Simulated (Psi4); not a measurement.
# SiHOF2 (SMILES O[Si](F)F) at UBHLYP/6-311+G(d,p)

What is the vertical doublet–quartet gap of SiHOF2 at UBHLYP/6-311+G**? 

Program for the calculation: Psi4 1.11.

2 further runs of the same task are left out: 2 set aside as unsound or not needed.

## Step 1: The molecule

SiHOF2: 5 atoms, total charge 0, spin state doublet. SMILES: `O[Si](F)F`. The coordinates come from a PBE0-D4/def2-TZVP relaxation. This is one conformer, not always the lowest.

Bond lengths: O1–Si2 1.627 Å, Si2–F3 1.584 Å, Si2–F4 1.592 Å, O1–H5 0.959 Å. Angles: O1–Si2–F3 105.6°, O1–Si2–F4 111.0°, F3–Si2–F4 107.4°, Si2–O1–H5 118.5°.

## Step 2: Energy and gradient at UBHLYP/6-311+G(d,p)

input.inp reads:

```
memory 1600 MB

molecule molecule1 {
  0 2
  O      0.144800     1.087900    -0.214100
  Si    -0.086900    -0.365800     0.478600
  F      1.362100    -0.934000     0.772500
  F     -0.797000    -1.371300    -0.531000
  H     -0.623100     1.583200    -0.506000
  symmetry c1
  no_reorient
  no_com
}

set basis 6-311+G**
set reference uks
set puream true
set e_convergence 1e-09
set d_convergence 1e-08
set scf_type pk
set dft_radial_points 99
set dft_spherical_points 590
set maxiter 200

energy_value, wavefunction = gradient('bhhlyp', return_wfn=True)
oeprop(wavefunction, 'LOWDIN_CHARGES', 'MAYER_INDICES', 'QUADRUPOLE')
print_variables()
```

Command:

```
$ psi4 -i input.inp -o input.out -n 1
```

input.out:

```text
[...]
  Running in c1 symmetry.
[...]
  Nuclear repulsion =  177.109287461459019
[...]
  Multiplicity = 2
[...]
  Nalpha       = 21
  Nbeta        = 20
[...]
    Number of basis functions: 102
[...]
   @UKS iter   1:  -564.89790551604290   -5.16108e-01   7.92652e-03 ADIIS/DIIS
[...]
   @UKS iter  13:  -565.10678443063910   -2.04636e-12   3.58115e-09 DIIS
[...]
   @S^2 Observed:                7.519491542E-01
[...]
    Orbital Energies [Eh]
    ---------------------
    Alpha Occupied:
       1A    -67.246308     2A    -25.321869     3A    -25.319632
       4A    -19.725085     5A     -5.711216     6A     -3.977372
       7A     -3.975283     8A     -3.974015     9A     -1.390223
      10A     -1.371140    11A     -1.193583    12A     -0.704111
      13A     -0.639196    14A     -0.611229    15A     -0.582541
      16A     -0.563193    17A     -0.547924    18A     -0.533467
      19A     -0.504282    20A     -0.461863    21A     -0.314055
    Alpha Virtual:
      22A      0.009355    23A      0.037884    24A      0.042025
      25A      0.045148    26A      0.094072    27A      0.113542
[...]
  @UKS Final Energy:  -565.10678443063910
   => Energetics <=
    Nuclear Repulsion Energy =            177.1092874614590187
    One-Electron Energy =               -1136.7013237940427643
    Two-Electron Energy =                 420.7685266076186394
    DFT Exchange-Correlation Energy =     -26.2832747056738718
    Empirical Dispersion Energy =           0.0000000000000000
    VV10 Nonlocal Energy =                  0.0000000000000000
    Total Energy =                       -565.1067844306389816
[...]
  -Total Gradient:
     Atom            X                  Y                   Z
    ------   -----------------  -----------------  -----------------
       1        0.010530627688    -0.002636141330     0.002764891338
       2        0.000541720126    -0.005348237853    -0.004368610178
       3       -0.004319397505     0.002478045861    -0.000537401374
       4        0.001730516525     0.002922451165     0.003900228707
       5       -0.008488746110     0.002608209319    -0.001741342241
[...]
 Multipole Moments:
 ------------------------------------------------------------------------------------
     Multipole            Electronic (a.u.)      Nuclear  (a.u.)        Total (a.u.)
 ------------------------------------------------------------------------------------
 L = 1.  Multiply by 2.5417464519 to convert [e a0] to [Debye]
 Dipole X            :         -9.1923031            8.3234877           -0.8688154
 Dipole Y            :         30.1235375          -29.4466573            0.6768802
 Dipole Z            :        -12.4064250           12.5763163            0.1698914
 Magnitude           :                                                    1.1143922
 L = 2.  Multiply by 1.3450342976 to convert [e a0^2] to [Debye ang]
 Quadrupole XX       :       -104.5974876           82.4074674          -22.1900202
 Quadrupole XY       :          1.1928658           -3.1950816           -2.0022158
[...]
```

Wall time 17 s (1 thread of Intel Xeon 6975P-C (Granite Rapids), shared host); peak memory 0.73 GiB.

## Step 3: The quartet: the energy at UBHLYP/6-311+G(d,p)

job.inp reads:

```
memory 1600 mb

molecule system {
  0 4
  O
  Si 1 r2
  F 2 r3 1 a3
  F 2 r4 3 a4 1 d4
  H 1 r5 2 a5 3 d5

  r2 = 1.626887
  r3 = 1.583928
  a3 = 105.62012
  r4 = 1.592032
  a4 = 107.40597
  d4 = 118.49372
  r5 = 0.95927
  a5 = 118.48451
  d5 = 177.35451
  units angstrom
  symmetry c1
}

set basis 6-311+G**
set reference uks
set puream true
set e_convergence 1e-09
set d_convergence 1e-08
set scf_type pk
set dft_radial_points 99
set dft_spherical_points 590
set maxiter 200

energy_value, wavefunction = energy('bhhlyp', return_wfn=True)
oeprop(wavefunction, 'WIBERG_LOWDIN_INDICES', 'MULLIKEN_CHARGES', 'LOWDIN_CHARGES')
```

Command:

```
$ psi4 -i job.inp -o job.out -n 1
```

job.out, cut to the lines that bear on the results:

```text
[...]
  Running in c1 symmetry.
[...]
  Nuclear repulsion =  177.109291194764381
[...]
  Multiplicity = 4
[...]
  Nalpha       = 22
  Nbeta        = 19
[...]
    Number of basis functions: 102
[...]
   @UKS iter   1:  -564.68602280934851   -3.04221e-01   5.41928e-03 DIIS/ADIIS
[...]
   @UKS iter  20:  -564.79451220553358   -6.82121e-13   3.44661e-09 DIIS
[...]
   @S^2 Observed:                3.754799006E+00
[...]
  @UKS Final Energy:  -564.79451220553358
   => Energetics <=
    Nuclear Repulsion Energy =            177.1092911947643813
    One-Electron Energy =               -1133.3932898673474483
    Two-Electron Energy =                 417.7007905093215072
    DFT Exchange-Correlation Energy =     -26.2113040422720083
    Empirical Dispersion Energy =           0.0000000000000000
    VV10 Nonlocal Energy =                  0.0000000000000000
    Total Energy =                       -564.7945122055335787
[...]
 Multipole Moments:
 ------------------------------------------------------------------------------------
     Multipole            Electronic (a.u.)      Nuclear  (a.u.)        Total (a.u.)
 ------------------------------------------------------------------------------------
 L = 1.  Multiply by 2.5417464519 to convert [e a0] to [Debye]
 Dipole X            :         -0.4391044            0.9405304            0.5014261
 Dipole Y            :         -1.9960266            1.4371550           -0.5588716
 Dipole Z            :          3.4462912           -3.0038956            0.4423957
 Magnitude           :                                                    0.8714812
[...]
  Mulliken Charges: (a.u.)
   Center  Symbol    Alpha    Beta     Spin     Total
       1     O     3.97647  3.48918  0.48729  0.53435
       2    SI     7.81169  5.94443  1.86726  0.24388
       3     F     4.60156  4.65145 -0.04989 -0.25300
       4     F     4.58462  4.63639 -0.05177 -0.22101
       5     H     1.02566  0.27856  0.74710 -0.30421
   Total alpha = 22.00000, Total beta = 19.00000, Total charge = -0.00000
  Lowdin Charges: (a.u.)
   Center  Symbol    Alpha    Beta     Spin     Total
       1     O     4.61590  3.33150  1.28439  0.05260
[...]
```

It took 19 s on 1 thread of Intel Xeon 6975P-C (Granite Rapids), shared host; peak memory 0.73 GiB.

## Step 4: Results

At UBHLYP/6-311+G**:

| quantity | value |
| --- | --- |
| doublet: total energy | -565.10678 Eh |
| doublet: dipole moment | 2.83 D |
| doublet: HOMO energy (highest over α and β) | -8.55 eV |
| doublet: LUMO energy (lowest over α and β) | -2.45 eV |
| doublet: ⟨S²⟩ | 0.752 |
| doublet: largest force on an atom | 0.576 eV/Å |
| quartet: total energy | -564.79451 Eh |
| quartet: dipole moment | 2.22 D |
| quartet: HOMO energy (highest over α and β) | -3.59 eV |
| quartet: ⟨S²⟩ | 3.755 |
| vertical energy of the quartet above the doublet | 8.497 eV |

At this shape the quartet lies 8.50 eV (196 kcal/mol) above the doublet. The largest force (doublet) is 0.58 eV/Å: the shape isn't a stationary point for this species at this level. Mulliken charges (quartet) run from -0.30 on H5 to +0.53 on O1; in a basis this large or diffuse they mean little.
